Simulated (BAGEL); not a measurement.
# CH4N2Si (SMILES N#C[SiH2]N): HF/6-31G(d) (density fitting with qzvpp-jkfit, spherical functions)

Aim: the vertical electron affinity of CH4N2Si at HF/6-31G* (density fitting with qzvpp-jkfit, spherical functions), from 2 runs. 

The results are computed with BAGEL 1.2.2.

## (1) The molecule

CH4N2Si has 8 atoms, charge 0, and is taken as a singlet. SMILES: `N#C[SiH2]N`. Geometry: a GFN2-xTB relaxation, a rough one for these elements and not checked as a minimum.

Bond lengths: N1–C2 1.145 Å, C2–Si3 1.869 Å, Si3–N4 1.716 Å, Si3–H5 1.471 Å, Si3–H6 1.460 Å, N4–H7 1.006 Å, N4–H8 1.008 Å. Angles: N1–C2–Si3 179.0°, C2–Si3–N4 103.3°, C2–Si3–H5 105.8°, C2–Si3–H6 109.4°, N4–Si3–H5 117.6°, N4–Si3–H6 107.6°, Si3–N4–H7 120.1°, Si3–N4–H8 120.3°, H5–Si3–H6 112.6°, H7–N4–H8 110.3°.

## (2) The energy at HF/6-31G(d) (density fitting with qzvpp-jkfit, spherical functions)

calc.json

```json
{ "bagel" : [

{
  "title" : "molecule",
  "basis" : "6-31gs.json",
  "df_basis" : "qzvpp-jkfit",
  "angstrom" : true,
  "geometry" : [
    { "atom" : "N", "xyz" : [    1.673880,   -0.894910,    2.038860 ] },
    { "atom" : "C", "xyz" : [    1.098810,   -0.333010,    1.223480 ] },
    { "atom" : "Si", "xyz" : [    0.185790,    0.604160,   -0.110620 ] },
    { "atom" : "N", "xyz" : [   -1.059980,   -0.481240,   -0.575490 ] },
    { "atom" : "H", "xyz" : [    1.198110,    0.950600,   -1.119790 ] },
    { "atom" : "H", "xyz" : [   -0.450780,    1.781530,    0.472920 ] },
    { "atom" : "H", "xyz" : [   -1.794110,   -0.173190,   -1.191120 ] },
    { "atom" : "H", "xyz" : [   -0.851720,   -1.453950,   -0.738240 ] }
  ]
},
{
  "title" : "hf"
},
{
  "title" : "print",
  "file" : "orbitals.molden",
  "orbitals" : true
}

]}
```

The basis set 6-31G* is read from a file made from the Basis Set Exchange's data (not shown).

Started as:

```bash
$ BAGEL_NUM_THREADS=1 BAGEL calc.json > calc.out
```

What it wrote:

```text
* using 1 threads per process

  ===============================================================
  ===============================================================

  *** Geometry ***

  { "atom" : "N", "xyz" : [      3.163175,     -1.691135,      3.852887 ] },
  { "atom" : "C", "xyz" : [      2.076450,     -0.629298,      2.312042 ] },
  { "atom" : "Si", "xyz" : [      0.351092,      1.141697,     -0.209042 ] },
  { "atom" : "N", "xyz" : [     -2.003072,     -0.909412,     -1.087518 ] },
  { "atom" : "H", "xyz" : [      2.264100,      1.796374,     -2.116096 ] },
  { "atom" : "H", "xyz" : [     -0.851851,      3.366604,      0.893689 ] },
  { "atom" : "H", "xyz" : [     -3.390377,     -0.327282,     -2.250891 ] },
  { "atom" : "H", "xyz" : [     -1.609518,     -2.747567,     -1.395071 ] },

  Number of auxiliary basis functions:      429

  Since a DF basis is specified, we compute 2- and 3-index integrals:
    o Being stored without compression. Storage requirement is 0.016 GB

  Number of basis functions:       68
  Number of electrons      :       38

    * METHOD: MOLECULE                             0.15

  *** RHF ***

  === Nuclear Repulsion ===
   141.0044350959

      * DIIS with orbital gradients will be used.

  === RHF iteration (6-31gs.json) ===
      0       -437.74509098          0.02861298           0.03
      1       -437.88742748          0.02244940           0.03
      2       -438.02993234          0.00299008           0.03
      3       -438.03286933          0.00141379           0.03
      4       -438.03356210          0.00017942           0.03
      5       -438.03357957          0.00006236           0.03
      6       -438.03358195          0.00002294           0.03
      7       -438.03358236          0.00000593           0.03
      8       -438.03358240          0.00000354           0.03
      9       -438.03358242          0.00000191           0.03
     10       -438.03358242          0.00000063           0.03
     11       -438.03358242          0.00000016           0.03
     12       -438.03358242          0.00000007           0.03
     13       -438.03358242          0.00000002           0.03
     14       -438.03358242          0.00000001           0.03
    * SCF iteration converged.

    * Permanent dipole moment:
           (    0.874312,    -0.494116,     1.510006) a.u.

    * METHOD: HF                                   0.56

    * METHOD: PRINT                                0.01

  ===============================================================
```

Run time: 0.97 s. Hardware: 1 thread of Arm Neoverse V2, shared host; peak memory 0.088 GiB.

## (3) The doublet anion

input.json

```json
{ "bagel": [

{
  "title": "molecule",
  "basis": "6-31gs.json",
  "df_basis": "qzvpp-jkfit",
  "angstrom": "true",
  "geometry": [
    { "atom": "N", "xyz": [    1.673880,   -0.894910,    2.038860 ] },
    { "atom": "C", "xyz": [    1.098810,   -0.333010,    1.223480 ] },
    { "atom": "Si", "xyz": [    0.185790,    0.604160,   -0.110620 ] },
    { "atom": "N", "xyz": [   -1.059980,   -0.481240,   -0.575490 ] },
    { "atom": "H", "xyz": [    1.198110,    0.950600,   -1.119790 ] },
    { "atom": "H", "xyz": [   -0.450780,    1.781530,    0.472920 ] },
    { "atom": "H", "xyz": [   -1.794110,   -0.173190,   -1.191120 ] },
    { "atom": "H", "xyz": [   -0.851720,   -1.453950,   -0.738240 ] }
  ]
},
{ "title": "uhf", "charge": -1, "nopen": 1 },
{ "title": "print", "file": "orbitals.molden", "orbitals": "true" }

]}
```

The basis set 6-31G* is read from a file made from the Basis Set Exchange's data (not shown).

Started as:

```bash
$ BAGEL_NUM_THREADS=1 BAGEL input.json > input.out
```

What it wrote:

```text
* using 1 threads per process

  ===============================================================
  ===============================================================

  *** Geometry ***

  { "atom" : "N", "xyz" : [      3.163175,     -1.691135,      3.852887 ] },
  { "atom" : "C", "xyz" : [      2.076450,     -0.629298,      2.312042 ] },
  { "atom" : "Si", "xyz" : [      0.351092,      1.141697,     -0.209042 ] },
  { "atom" : "N", "xyz" : [     -2.003072,     -0.909412,     -1.087518 ] },
  { "atom" : "H", "xyz" : [      2.264100,      1.796374,     -2.116096 ] },
  { "atom" : "H", "xyz" : [     -0.851851,      3.366604,      0.893689 ] },
  { "atom" : "H", "xyz" : [     -3.390377,     -0.327282,     -2.250891 ] },
  { "atom" : "H", "xyz" : [     -1.609518,     -2.747567,     -1.395071 ] },

  Number of auxiliary basis functions:      429

  Since a DF basis is specified, we compute 2- and 3-index integrals:
    o Being stored without compression. Storage requirement is 0.016 GB

  Number of basis functions:       68
  Number of electrons      :       38

    * METHOD: MOLECULE                             0.15

  *** Open-shell HF ***

  === Nuclear Repulsion ===
   141.0044350959

      * DIIS with orbital gradients will be used.

  === UHF iteration (6-31gs.json) ===
      0       -437.56181951          0.05857363           0.06
      1       -437.76288620          0.04456579           0.06
      2       -437.83517956          0.03423563           0.06
      3       -437.93304046          0.00338039           0.07
      4       -437.93531477          0.00129266           0.07
      5       -437.93648692          0.00058497           0.07
      6       -437.93695271          0.00038090           0.07
      7       -437.93734017          0.00028514           0.07
      8       -437.93759245          0.00016323           0.07
      9       -437.93768069          0.00011665           0.09
     10       -437.93775640          0.00004266           0.06
     11       -437.93778115          0.00002046           0.06
     12       -437.93779119          0.00001552           0.06
     13       -437.93780239          0.00001282           0.06
     14       -437.93781332          0.00001015           0.06
     15       -437.93782109          0.00000845           0.06
     16       -437.93782495          0.00000761           0.06
     17       -437.93782773          0.00000619           0.06
     18       -437.93782949          0.00000457           0.06
     19       -437.93783007          0.00000309           0.06
     20       -437.93783017          0.00000224           0.06
     21       -437.93783014          0.00000154           0.06
     22       -437.93783014          0.00000115           0.06
     23       -437.93783016          0.00000094           0.06
     24       -437.93783018          0.00000076           0.06
     25       -437.93783021          0.00000066           0.06
     26       -437.93783023          0.00000057           0.06
     27       -437.93783026          0.00000045           0.06
     28       -437.93783026          0.00000036           0.06
     29       -437.93783027          0.00000028           0.06
     30       -437.93783027          0.00000022           0.06
     31       -437.93783027          0.00000017           0.06
     32       -437.93783027          0.00000013           0.06
     33       -437.93783027          0.00000008           0.06
     34       -437.93783027          0.00000005           0.06
     35       -437.93783027          0.00000003           0.06
     36       -437.93783027          0.00000002           0.06
     37       -437.93783027          0.00000002           0.06
     38       -437.93783027          0.00000001           0.06
     39       -437.93783027          0.00000001           0.06
     40       -437.93783027          0.00000001           0.07
     41       -437.93783027          0.00000001           0.06
    * SCF iteration converged.

    * S^2 (UHF) is 0.7941

    * Permanent dipole moment:
           (    1.166662,     0.208554,     1.289232) a.u.

    * METHOD: UHF                                  2.79

    * METHOD: PRINT                                0.01

  ===============================================================
```

It took 3.3 s on 1 thread of Arm Neoverse V2, shared host; peak memory 0.088 GiB.

## (4) Results

At HF/6-31G* (density fitting with qzvpp-jkfit, spherical functions):

```
                                         quantity          value
                    singlet CH4N2Si: total energy  -438.03358 Eh
                   singlet CH4N2Si: dipole moment         4.61 D
                     singlet CH4N2Si: HOMO energy      -11.53 eV
                     singlet CH4N2Si: LUMO energy        3.04 eV
                   singlet CH4N2Si: HOMO–LUMO gap       14.57 eV
                      doublet anion: total energy  -437.93783 Eh
                              doublet anion: ⟨S²⟩          0.794
vertical electron affinity (to the doublet anion)      -2.606 eV
```

The anion lies 2.61 eV (251 kJ/mol) above the neutral: the electron isn't bound at this level, and such a value depends on the basis. Without diffuse functions anions come out too high. Hartree–Fock misses the correlation that binds many anions.
